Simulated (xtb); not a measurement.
**Si2PN2H9 (SMILES N[Si](N)([SiH3])P) at GFN0-xTB**

Aim: the energy change on altering one bond length of Si2PN2H9 at GFN0-xTB, from 2 runs. 

Program for the calculation: xtb 6.7.1.

12 further runs of the same task are left out: 12 set aside as unsound or not needed.

## (1) The structure to begin with

Si2PN2H9: 14 atoms, total charge 0, spin state singlet. SMILES: `N[Si](N)([SiH3])P`. The shape is that of a GFN2-xTB optimisation. This is one conformer, not always the lowest.

Bond lengths: N1–Si2 1.728 Å, Si2–N3 1.743 Å, Si2–Si4 2.318 Å, Si2–P5 2.272 Å, N1–H6 1.007 Å, N1–H7 1.007 Å, N3–H8 1.010 Å, N3–H9 1.008 Å, Si4–H10 1.465 Å, Si4–H11 1.466 Å, Si4–H12 1.469 Å, P5–H13 1.384 Å, P5–H14 1.381 Å. Some angles: N1–Si2–N3 110.8°, N1–Si2–Si4 109.3°, N1–Si2–P5 101.4°, N3–Si2–Si4 106.8°, N3–Si2–P5 109.7°, Si4–Si2–P5 118.7°, Si2–N1–H6 119.7°, Si2–N1–H7 119.2°, Si2–N3–H8 118.3°, Si2–N3–H9 118.8°.

## (2) Energy and gradient at GFN0-xTB

input.inp reads:

```
$chrg 0
$spin 0
$end
```

mol.xyz reads:

```xyz
14
start
N     -1.57209000     1.10835000    -0.06752000
Si    -0.23878000     0.05768000     0.25626000
N      0.49276000     0.44152000     1.79084000
Si     1.39286000     0.36922000    -1.36039000
P     -1.27570000    -1.96032000     0.38550000
H     -2.48541000     0.88065000     0.29113000
H     -1.42874000     2.10452000    -0.04415000
H     -0.08662000     0.41623000     2.61753000
H      1.39319000     0.04604000     2.01115000
H      1.85044000     1.75848000    -1.43885000
H      0.93826000    -0.00400000    -2.70315000
H      2.58839000    -0.44525000    -1.10265000
H     -0.09889000    -2.68649000     0.34000000
H     -1.46968000    -2.08663000    -0.97569000
```

Command:

```
$ xtb mol.xyz --gfn 0 --input input.inp --grad > mol.out
```

Log:

```text
* xtb version 6.7.1
[...]
          :  # basis functions                  56          :
[...]
          :  # electrons                        32          :
[...]
 Zeroth order Hamiltonian       ...        0 min,  0.001 sec (  9.983%)
[...]
         ::                     SUMMARY                     ::
         :::::::::::::::::::::::::::::::::::::::::::::::::::::
         :: total energy             -16.895680859370 Eh    ::
         :: gradient norm              0.030598011959 Eh/a0 ::
         :: HOMO-LUMO gap              3.302434853271 eV    ::
         ::.................................................::
         :: H0 energy                -16.842211461681 Eh    ::
         :: repulsion energy           0.195267485524 Eh    ::
         :: electrostat energy        -0.244093783562 Eh    ::
         :: -> Gsolv                   0.000000000000 Eh    ::
         ::    -> Gsasa                0.000000000000 Eh    ::
         ::    -> Gshift               0.000000000000 Eh    ::
         :: dispersion energy         -0.004643099651 Eh    ::
         :: short-range corr.          0.000000000000 Eh    ::
         :: add. restraining           0.000000000000 Eh    ::
         :: total charge               0.000000000000 e     ::
         :::::::::::::::::::::::::::::::::::::::::::::::::::::
[...]
        16        2.0000           -0.3779903             -10.2856 (HOMO)
        17                         -0.2566280              -6.9832 (LUMO)
[...]
     #   Z          covCN         q      C6AA      α(0)
     1   7 N        2.542    -1.335    71.754    12.680
     2  14 Si       3.506     0.749   131.676    21.414
     3   7 N        2.540    -1.311    69.928    12.517
     4  14 Si       3.693     0.406   140.652    21.925
     5  15 P        2.880     0.055   161.522    22.780
     6   1 H        0.861     0.435     0.420     1.016
     7   1 H        0.861     0.456     0.389     0.977
     8   1 H        0.861     0.440     0.412     1.006
     9   1 H        0.861     0.406     0.469     1.073
    10   1 H        0.918    -0.073     4.702     3.391
    11   1 H        0.918    -0.093     5.322     3.608
    12   1 H        0.917    -0.101     5.591     3.698
    13   1 H        0.977    -0.026     3.544     2.942
    14   1 H        0.977    -0.009     3.218     2.803
[...]
     #   Z sym  total        # sym  WBO       # sym  WBO       # sym  WBO
 ---------------------------------------------------------------------------
     1   7 N    2.986 --     2 Si   1.006     7 H    0.957     6 H    0.955
     2  14 Si   4.182 --     5 P    1.036     1 N    1.006     3 N    0.989
                             4 Si   0.947
     3   7 N    2.971 --     2 Si   0.989     9 H    0.958     8 H    0.954
     4  14 Si   3.683 --     2 Si   0.947    11 H    0.873    12 H    0.872
                            10 H    0.870
     5  15 P    3.075 --     2 Si   1.036    14 H    0.964    13 H    0.963
     6   1 H    0.974 --     1 N    0.955
     7   1 H    0.977 --     1 N    0.957
     8   1 H    0.976 --     3 N    0.954
     9   1 H    0.977 --     3 N    0.958
    10   1 H    0.909 --     4 Si   0.870
    11   1 H    0.908 --     4 Si   0.873
[...]
          | TOTAL ENERGY              -16.895680859370 Eh   |
          | GRADIENT NORM               0.030598011959 Eh/α |
          | HOMO-LUMO GAP               3.302434853271 eV   |
           -------------------------------------------------
[...]
```

Standard error:

```text
normal termination of xtb
```

It took 0.042 s on 1 thread of Intel Xeon Platinum 8259CL at 2.50GHz (Skylake/Cascade Lake), shared host.

## (3) The distorted shape at the same level

coord reads:

```
$coord
     -3.403188880577      0.781762690223     -0.053456572613  n
     -0.883598141353     -1.203715857138      0.558398952018  si
      0.498812107856     -0.478363381462      3.458334868346  n
      2.199754592632     -0.614990580272     -2.496626787358  si
     -2.843092954499     -5.017183176633      0.802627156365  p
     -5.129113544721      0.351472051645      0.624293701984  h
     -3.132296640612      2.664251163791     -0.009293673081  h
     -0.596057414229     -0.526154555153      5.020552558313  h
      2.200378202253     -1.225712269229      3.874660430862  h
      3.496824810053      3.323045595632     -2.719032434418  h
      1.340685096377     -1.320274164505     -5.034075438461  h
      4.458978866406     -2.154115816996     -2.009568775997  h
     -0.619244353779     -6.389445596552      0.716644617694  h
     -3.209662028154     -5.255874483434     -1.769649147215  h
$end
```

Command:

```
$ xtb --chrg 0 --gfn 0 --grad -- coord > xtb.out
```

Log, cut to the lines that bear on the results:

```text
* xtb version 6.7.1
[...]
          :  # basis functions                  56          :
[...]
          :  # electrons                        32          :
[...]
 Zeroth order Hamiltonian       ...        0 min,  0.001 sec (  9.956%)
[...]
         ::                     SUMMARY                     ::
         :::::::::::::::::::::::::::::::::::::::::::::::::::::
         :: total energy             -16.855344272534 Eh    ::
         :: gradient norm              0.039658730799 Eh/a0 ::
         :: HOMO-LUMO gap              2.183765049441 eV    ::
         ::.................................................::
         :: H0 energy                -16.789337704310 Eh    ::
         :: repulsion energy           0.185001204875 Eh    ::
         :: electrostat energy        -0.245954349341 Eh    ::
         :: -> Gsolv                   0.000000000000 Eh    ::
         ::    -> Gsasa                0.000000000000 Eh    ::
         ::    -> Gshift               0.000000000000 Eh    ::
         :: dispersion energy         -0.005053423758 Eh    ::
         :: short-range corr.          0.000000000000 Eh    ::
         :: add. restraining           0.000000000000 Eh    ::
         :: total charge               0.000000000000 e     ::
         :::::::::::::::::::::::::::::::::::::::::::::::::::::
[...]
        16        2.0000           -0.3809708             -10.3667 (HOMO)
        17                         -0.3007189              -8.1830 (LUMO)
[...]
          | TOTAL ENERGY              -16.855344272534 Eh   |
          | GRADIENT NORM               0.039658730799 Eh/α |
          | HOMO-LUMO GAP               2.183765049441 eV   |
           -------------------------------------------------
[...]
```

Standard error:

```text
normal termination of xtb
```

It took 0.046 s on 1 thread of Intel Xeon Platinum 8259CL at 2.50GHz (Skylake/Cascade Lake), shared host.

## (4) Outcome

At GFN0-xTB:

```
                                                           quantity          value
                                          first shape: total energy   -16.89568 Eh
                                         first shape: dipole moment         1.90 D
                                           first shape: HOMO energy      -10.29 eV
                                           first shape: LUMO energy       -6.98 eV
                                         first shape: HOMO–LUMO gap        3.30 eV
                                     first shape: dispersion energy  -12.19 kJ/mol
                              first shape: largest force on an atom     1.096 eV/Å
                        first shape: mean polarisability (D4 model)    111.8 bohr³
                                      distorted shape: total energy   -16.85534 Eh
                                     distorted shape: dipole moment         5.62 D
                                       distorted shape: HOMO energy      -10.37 eV
                                       distorted shape: LUMO energy       -8.18 eV
                                     distorted shape: HOMO–LUMO gap        2.18 eV
                                 distorted shape: dispersion energy  -13.27 kJ/mol
                          distorted shape: largest force on an atom     1.347 eV/Å
                    distorted shape: mean polarisability (D4 model)    123.1 bohr³
energy change with the Si4–H10 bond stretched from 1.465 to 2.197 Å       1.098 eV
```

With the Si4–H10 bond stretched from 1.465 to 2.197 Å the energy rises by 1.10 eV (25 kcal/mol). The first shape isn't relaxed at this level, so the change isn't measured from a minimum. The largest force (first shape) is 1.10 eV/Å: the shape isn't a stationary point for this species at this level.
